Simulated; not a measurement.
# k/cubic: the cell at several levels of theory, part 2 of 3


Plane waves.

### Step 3. Relaxation with r2SCAN

The cell of step 2 is the starting point.

File input.yaml:

```yaml
crystal:
  lattice:
    - [3.6765947953, -5.1348087707, 0.0]
    - [3.6765947953, 5.1348087707, 0.0]
    - [0.0, 0.0, 3.5851865953]
  atoms:
    - { symbol: Sn, position: [0.0, 0.0, 0.0] }
    - { symbol: O, position: [0.3755969419, 0.6244030581, 0.5] }
    - { symbol: O, position: [0.1258083391, 0.8741916609, 0.5] }
    - { symbol: Sn, position: [0.5, 0.0, 0.5] }
    - { symbol: O, position: [0.8732464434, 0.624761171, 0.0] }
    - { symbol: O, position: [0.624761171, 0.8732464434, 0.0] }
    - { symbol: Sn, position: [0.0, 0.5, 0.5] }
    - { symbol: O, position: [0.375238829, 0.1267535566, 0.0] }
    - { symbol: O, position: [0.1267535566, 0.375238829, 0.0] }
    - { symbol: Hf, position: [0.5, 0.5, 0.0] }
    - { symbol: O, position: [0.8741916609, 0.1258083391, 0.5] }
    - { symbol: O, position: [0.6244030581, 0.3755969419, 0.5] }
kpoints:
  mp_grid: { grid: [4, 4, 6] }
hamiltonian:
  xc: r2scan
scf:
  occupations: { method: fermi_dirac, width: 0.02 }
relax:
  f_tol: 0.005
  cell: {}
output:
  write_density: true
  write_potential: true
  elf: true
  volumetric_format: npy
```

What it wrote:

```text
Engine: dft, x86_64-unknown-linux-gnu
Pseudopotentials: kind: paw
Pseudopotential: Sn, paw, valence charge 14, recommended cutoff 500 eV (meta_gga), Sn.paw
Pseudopotential: O, paw, valence charge 6, recommended cutoff 500 eV (meta_gga), O.paw
Pseudopotential: Hf, paw, valence charge 26, recommended cutoff 500 eV (meta_gga), Hf.paw
Functional definition: r2SCAN
  parameter k0 = 0.174
  parameter k1 = 0.065
  parameter a1 = 4.9479
  exchange = r2scan_x(k0 = k0, k1 = k1, a1 = a1)
  correlation = r2scan_c
Crystal: 12 atoms, lattice volume = 135.367 Å³
Basis set: ecut = 500 eV, 3467 PW (Γ), exchange–correlation on 192×192×108 points (64 copies of the dense FFT grid, shifted against one another)
Bands: 70, of which v1, the nominal top of the filled ones, is band 58 counted from 1 (57 counted from 0)
Symmetry: 8 space group operations
Space group: Cmmm (ITA 65), of the structure as read, at distance tolerance 5.1e-5 Å
k-points: 28 of 96
Non-local potential: Sn, projectors of the file, l = 0: 2, l = 1: 2, l = 2: 2, l = 3: 2
Non-local potential: O, projectors of the file, l = 0: 2, l = 1: 2, l = 2: 1
Non-local potential: Hf, projectors of the file, l = 0: 3, l = 1: 2, l = 2: 2, l = 3: 3
PAW form: soft (Blöchl's): semilocal exchange-correlation on the pseudo side does not see the compensation charge
PAW frozen core: Sn, regenerated for the run's functional (the file was generated under x = pbe(κ = 0.804, μ = 0.2195149727645171), c = pbe(β = 0.06672455060314922))
PAW frozen core: O, regenerated for the run's functional (the file was generated under x = pbe(κ = 0.804, μ = 0.2195149727645171), c = pbe(β = 0.06672455060314922))
PAW frozen core: Hf, regenerated for the run's functional (the file was generated under x = pbe(κ = 0.804, μ = 0.2195149727645171), c = pbe(β = 0.06672455060314922))
PAW one-centre angular grid: Sn, 590 points (default); XC on 249 of its mesh's 2787 points in the sphere
PAW one-centre angular grid: O, 302 points (default); XC on 160 Gauss nodes
PAW one-centre angular grid: Hf, 974 points (default); XC on 160 Gauss nodes
Initial density: superposition of atomic densities (neutral atoms: chi_scale 0, normalization atom), corrected by the library's trained network
Initial wavefunctions: pseudopotential atomic-orbital guess
Functional: x = r2scan, c = r2scan; τ floored in thin density (d = 2e-4 eV/Å³)
SCF iter   1: F=—  HF=-38401.784306 eV  |F-HF|=—  |Δ(HF+E_count)|=         —  Δρ=1.49e-2  dr2=3.00e-1  dr2_τ=6.03e-1  ethr=1.77e-3  ⟨swp⟩=6.0  Hψ=7170  notcnv=0  defer=1
preconditioner: auto → Resta (q_TF=auto, 2.659 Å⁻¹)  ε∞=4.1  [insulator: Δε(μ)=1.376 eV  Ē_g=19.294 eV  σ=0.020 eV  W_gap=1.00  n_scr=40 (ndim 8)  ℏωp=34.1 eV  f_vac=0.046  D(μ)=0.00/eV (n_scr^D=0)  ε∞_Penn≈4.1]
SCF iter   2: F=—  HF=-38402.000712 eV  |F-HF|=—  |Δ(HF+E_count)|=   2.16e-1  Δρ=7.39e-3  dr2=4.91e-2  dr2_τ=6.18e-3  ethr=2.58e-4  ⟨swp⟩=2.0  Hψ=3482  notcnv=0  defer=196
SCF iter   3: F=—  HF=-38401.997986 eV  |F-HF|=—  |Δ(HF+E_count)|=   2.73e-3  Δρ=3.10e-3  dr2=6.54e-3  dr2_τ=7.89e-4  ethr=4.23e-5  ⟨swp⟩=2.0  Hψ=2691  notcnv=0  defer=196
SCF iter   4: F=—  HF=-38401.997894 eV  |F-HF|=—  |Δ(HF+E_count)|=   9.21e-5  Δρ=9.94e-4  dr2=1.26e-3  dr2_τ=2.68e-4  ethr=5.64e-6  ⟨swp⟩=2.0  Hψ=3528  notcnv=0  defer=196
SCF iter   5: F=—  HF=-38401.997607 eV  |F-HF|=—  |Δ(HF+E_count)|=   2.87e-4  Δρ=2.42e-4  dr2=5.11e-5  dr2_τ=5.76e-6  ethr=1.09e-6  ⟨swp⟩=2.0  Hψ=3388  notcnv=0  defer=196
SCF iter   6: F=—  HF=-38401.997266 eV  |F-HF|=—  |Δ(HF+E_count)|=   3.41e-4  Δρ=5.16e-5  dr2=2.41e-6  dr2_τ=5.24e-7  ethr=4.40e-8  ⟨swp⟩=2.0  Hψ=2985  notcnv=0  defer=196
SCF iter   7: F=—  HF=-38401.997267 eV  |F-HF|=—  |Δ(HF+E_count)|=   7.76e-7  Δρ=3.16e-5  dr2=1.11e-6  dr2_τ=1.61e-7  ethr=2.08e-9  ⟨swp⟩=2.0  Hψ=2856  notcnv=0  defer=196
SCF iter   8: F=-38401.997266 eV  HF=-38401.997266 eV  |F-HF|=2.58e-8  |Δ(HF+E_count)|=   1.96e-7  Δρ=8.03e-6  dr2=9.19e-8  dr2_τ=8.45e-9  ethr=8.62e-11  ⟨swp⟩=8.0  Hψ=13998  notcnv=0
SCF 1 converged in 8 iterations: F = -38401.997266 eV  dr2 = 9.19e-8
relax step   1: F+E_penalty+E_count = -38401.99726632 eV  Δ(F+E_penalty+E_count) = +0.000e0 eV  max|allowed force component| = 1.115e-1 eV/Å  Δτ_max = 0.0000 Å  P = -8.338 GPa  Ω = 135.367 Å³  (8 SCF iters, dr2 threshold 1.00e-7 eV, accepted)
[... from here on, the SCF cycles and remarks between the steps are left out ...]
relax step   2: F+E_penalty+E_count = -38402.14052703 eV  Δ(F+E_penalty+E_count) = -1.433e-1 eV  max|allowed force component| = 3.217e-2 eV/Å  Δτ_max = 0.0103 Å  P = +1.412 GPa  Ω = 129.429 Å³  energy of the carried Pulay correction = +3.210e-3 eV  (8 SCF iters, dr2 threshold 1.20e-6 eV, accepted)
relax step   3: F+E_penalty+E_count = -38402.14357725 eV  Δ(F+E_penalty+E_count) = -3.050e-3 eV  max|allowed force component| = 1.482e-2 eV/Å  Δτ_max = 0.0024 Å  P = -0.099 GPa  Ω = 130.237 Å³  energy of the carried Pulay correction = +2.765e-3 eV  (6 SCF iters, dr2 threshold 1.20e-6 eV, accepted)
relax step   4: F+E_penalty+E_count = -38402.14362465 eV  Δ(F+E_penalty+E_count) = -4.739e-5 eV  max|allowed force component| = 7.194e-3 eV/Å  Δτ_max = 0.0005 Å  P = -0.034 GPa  Ω = 130.200 Å³  energy of the carried Pulay correction = +2.785e-3 eV  (4 SCF iters, dr2 threshold 1.30e-7 eV, accepted)
relax step   5: F+E_penalty+E_count = -38402.14379720 eV  Δ(F+E_penalty+E_count) = -1.726e-4 eV  max|allowed force component| = 1.647e-3 eV/Å  Δτ_max = 0.0003 Å  P = -0.002 GPa  Ω = 130.179 Å³  energy of the carried Pulay correction = +2.797e-3 eV  (4 SCF iters, dr2 threshold 1.90e-7 eV, accepted)
relax step   6: F+E_penalty+E_count = -38402.14386585 eV  Δ(F+E_penalty+E_count) = -6.865e-5 eV  max|allowed force component| = 3.507e-3 eV/Å  Δτ_max = 0.0008 Å  P = +0.001 GPa  Ω = 130.172 Å³  energy of the carried Pulay correction = +2.801e-3 eV  (6 SCF iters, dr2 threshold 1.27e-8 eV, accepted)
relax step   7: F+E_penalty+E_count = -38402.14078310 eV  Δ(F+E_penalty+E_count) = +3.083e-3 eV  max|allowed force component| = 3.513e-3 eV/Å  Δτ_max = 0.0000 Å  P = +0.019 GPa  Ω = 130.172 Å³  stress off target by 2.27e-2 GPa  SCF on the basis re-selected at this cell (its energy is not comparable with the rows above)  (6 SCF iters)
basis re-selected at this cell: Δ(F+E_penalty+E_count) = +3.083e-3 eV, ΔP = +0.018 GPa vs the last step (what re-selecting the basis moved, of the pressure what is left beyond the Pulay correction that the steps carried, after the strain that the cell walked since its last selection, with what the two solves' SCF thresholds leave and, on support functions, any second-order correction that the steps lacked; it is no measure of the basis error at this ecutwfc). This SCF's stress stands 2.27e-2 GPa from its target on what of the cell is left free (relax.cell.stress_tol is 5.00e-2 GPa) and its largest allowed force component is 3.51e-3 eV/Å (relax.f_tol is 5.00e-3 eV/Å): within both
SCF converged after 6 iterations
Free energy (F): -38402.140783 eV
Harris-Foulkes:  -38402.140783 eV  (|F-HF|=7.28e-12)
Internal energy: -38402.140783 eV  (E = F + TS)
E sigma→0 (E₀):  -38402.140783 eV
Fermi energy:    13.292812 eV
--- Per-component energies (eV) ---
  E_band       = -93.681549
  E_kinetic    = 2408.752036
  E_local      = -10072.686905  (includes V_loc(G=0)·N_el)
  E_nonlocal   = -955.760845
  E_hartree    = 4952.842720
  E_xc         = -1986.688958
  E_vxc        = -1441.306632  (∫ρ·V_xc dr)
  E_paw        = -20749.265277  (= ΣΔE_a)
  E_vpaw       = -24.108071  (= ΣTr[D̂ρ^β])
  E_aug_tail   = 0.008280  (compensation charges beyond the density's cutoff)
  E_vtau       = 85.735020  (kinetic-family band-sum trace: ∫τ·v_τ [+ j·A + Jᵃ·Aᵃ] dr)
  E_ewald      = -12001.613787
  E_core_change = 2.271954  (= ΣΔE_core)
  E_smearing   = -0.000000  (= −TS)
  E_closure    = 0.000000  (closes the sum)
  Σ components = -38402.140783   (vs F -38402.140783, Δ=0.00e0)
--- Forces (eV/Å), atoms counted from 1 ---
  atom   1  Sn     0.00000000     0.00000000     0.00000000
  atom   2  O      0.00000000     0.00194836     0.00000000
  atom   3  O      0.00000000    -0.00351326     0.00000000
  atom   4  Sn     0.00000000     0.00000000     0.00000000
  atom   5  O      0.00129626     0.00248947     0.00000000
  atom   6  O      0.00129626    -0.00248947    -0.00000000
  atom   7  Sn     0.00000000     0.00000000     0.00000000
  atom   8  O     -0.00129626     0.00248947     0.00000000
  atom   9  O     -0.00129626    -0.00248947     0.00000000
  atom  10  Hf     0.00000000    -0.00000000     0.00000000
  atom  11  O      0.00000000     0.00351326    -0.00000000
  atom  12  O      0.00000000    -0.00194836    -0.00000000
  max |Σ_I F_I| component: 1.73e-18 eV/Å
--- Stress (GPa, compression-positive) ---
        0.021948       0.000000      -0.000000
        0.000000       0.022743      -0.000000
       -0.000000      -0.000000       0.013348
  P = ⅓ Tr σ = 0.0193 GPa (0.193 kbar)
--- Band table (eV; the first three rows and the last of 28) ---
  k-point 0: bands = ["-50.0856", "-18.1592", "-18.1410", "-18.0041", "-9.3523", "-9.1366", "-9.1150", "-8.6934", "-8.6902", "-8.6793", "-8.6602", "-8.6260", "-8.6234", "-8.6059", "-8.5553", "-8.5416", "-8.5380", "-8.5256", "-8.5079", "-7.9765", "-6.3063", "-5.7450", "-5.7285", "-5.5769", "-5.3194", "-4.3468", "-4.3300", "1.5507", "1.5556", "1.5709", "1.5753", "1.5847", "1.5907", "1.6235", "4.3951", "6.6129", "7.1413", "7.2462", "8.0798", "8.1835", "8.4605", "8.5690", "8.6353", "8.7815", "9.0443", "9.4520", "9.5954", "9.8154", "9.8215", "9.9330", "10.0305", "10.1391", "11.3732", "11.4323", "11.4503", "12.0666", "12.0993", "12.4057", "14.0835", "15.9934", "17.9975", "17.9989", "18.7953", "20.4331", "20.7061", "21.0450", "21.2872", "21.3960", "21.4701", "21.6239"]
[... 3 lines left out ...]
--- Relaxed structure (6 steps of the walk, 6 accepted, 1 SCFs on fresh bases) ---
  F+E_penalty+E_count = -38402.14078310 eV   max|allowed force component| = 3.513e-3 eV/Å   (the final SCF, on the basis selected at the relaxed cell)
  cell:  # Å, volume = 130.1720 Å³
    - [3.6177741805167956, -5.068116036740833, 0.0]
    - [3.6177741805167956, 5.068116036740833, 0.0]
    - [0.0, 0.0, 3.549764870733327]
  atoms:
    - { symbol: Sn, position: [5.812690972530237e-22, 2.3455584499768842e-20, 0.0] }
    - { symbol: O, position: [0.3746193634763577, 0.6253806365236423, 0.5] }
    - { symbol: O, position: [0.12540819071716225, 0.874591809282838, 0.5] }
    - { symbol: Sn, position: [0.5, 8.326672684688674e-17, 0.5] }
    - { symbol: O, position: [0.8748226095246666, 0.6254352334325329, 0.0] }
    - { symbol: O, position: [0.6254352334325329, 0.8748226095246666, 0.0] }
    - { symbol: Sn, position: [8.326672684688674e-17, 0.5, 0.5] }
    - { symbol: O, position: [0.37456476656746696, 0.12517739047533336, 0.0] }
    - { symbol: O, position: [0.12517739047533336, 0.37456476656746696, 0.0] }
    - { symbol: Hf, position: [0.5000000000000001, 0.5000000000000001, 0.0] }
    - { symbol: O, position: [0.874591809282838, 0.12540819071716225, 0.5] }
    - { symbol: O, position: [0.6253806365236423, 0.3746193634763577, 0.5] }
```

Run time: 24 s. Hardware: 1 × NVIDIA H100 80GB HBM3 with 2 threads of AMD EPYC 7R13 (Zen 3), shared host; peak host memory 1.4 GiB.

Step by step:

```csv
step,energy change (meV/atom),largest force (eV/Å),pressure (GPa),volume (Å³/atom)
1,0.0,0.1115,-8.34,11.281
2,-11.9,0.0322,1.41,10.786
3,-12.2,0.0148,-0.10,10.853
4,-12.2,0.0072,-0.03,10.850
5,-12.2,0.0016,0.00,10.848
6,-12.2,0.0035,0.00,10.848
7,-12.0,0.0035,0.02,10.848
```

Step 7 solves the same cell on a plane-wave basis chosen anew, so the energy can jump there without a move.

The table lists every geometry solved, with passes on a fresh basis, whose energies don't compare exactly with the rows above.

|  | before | after | change |
| --- | --- | --- | --- |
| a (Å) | 7.353 | 7.236 | -1.60 % |
| b (Å) | 10.270 | 10.136 | -1.30 % |
| c (Å) | 3.585 | 3.550 | -0.99 % |
| volume (Å³/atom) | 11.281 | 10.848 | -3.84 % |
| shortest distance (Å) | 2.201 | 2.183 | -0.85 % |
| space group | Cmmm | Cmmm | same |

The maps below are laid out on this run's own conventional cell (a, b, c = 7.236, 10.136, 3.550 Å).

Density in a lattice plane of the grid's cell (edges 7.24 and 10.14 Å, at 0.000 of the third edge), which holds Sn and O and Hf.

Ten even steps from '0' (0.02 e/Å³) to '9' (35.50 e/Å³):
```
100000001310000000
000011000000011000
000011000000011000
000000000000000000
000000000000000000
000000000000000000
000011000000011000
000011000000011000
310000000100000001
950000002420000005
310000000100000001
000011000000011000
000011000000011000
000000000000000000
000000000000000000
000000000000000000
000011000000011000
000011000000011000
100000001310000000
420000005950000002
```
Columns run along the first of these edges and rows up along the second, over one cell in 18 and 20 even steps from the bottom left corner. Atoms in the plane (fractional): Sn at (0.00, 0.00), Sn at (0.50, 0.50), O at (0.25, 0.38), O at (0.75, 0.88), O at (0.25, 0.62), O at (0.75, 0.12), O at (0.25, 0.88), O at (0.75, 0.38), O at (0.25, 0.12), O at (0.75, 0.62), Hf at (0.00, 0.50), Hf at (0.50, 0.00).

ELF in the same plane.

Ten even steps from ' ' (0.00) to '@' (0.84):
```
  ..::++%%%%++--@@@@@@--++%%%%++::..
::..==@@####@@--..::..--@@####@@==..
    ++@@####@@++      ++@@####@@++  
    ::**%%%%**::      ::**%%%%**::  
                                    
    ::**%%%%**::      ::**%%%%**::  
    ++@@####@@++      ++@@####@@++  
::..--@@####@@==..::..==@@####@@--..
@@@@--++%%%%++::..  ..::++%%%%++--@@
%%@@**      ..::      ::..      **@@
@@@@--++%%%%++::..  ..::++%%%%++--@@
::..--@@####@@==..::..==@@####@@--..
    ++@@####@@++      ++@@####@@++  
    ::**%%%%**::      ::**%%%%**::  
                                    
    ::**%%%%**::      ::**%%%%**::  
    ++@@####@@++      ++@@####@@++  
::..==@@####@@--..::..--@@####@@==..
  ..::++%%%%++--@@@@@@--++%%%%++::..
    ::..      **@@%%@@**      ..::  
```
Columns run along the first of these edges and rows up along the second, over one cell in 18 and 20 even steps from the bottom left corner. Atoms in the plane (fractional): Sn at (0.00, 0.00), Sn at (0.50, 0.50), O at (0.25, 0.38), O at (0.75, 0.88), O at (0.25, 0.62), O at (0.75, 0.12), O at (0.25, 0.88), O at (0.75, 0.38), O at (0.25, 0.12), O at (0.75, 0.62), Hf at (0.00, 0.50), Hf at (0.50, 0.00).

Both are smooth fields of the valence electrons: close to the nuclei they are not physical.

Maxima of ELF outside the ion cores: 0.86 in the shell around O, 0.7 Å from O.

(Continued in part 3 of 3.)
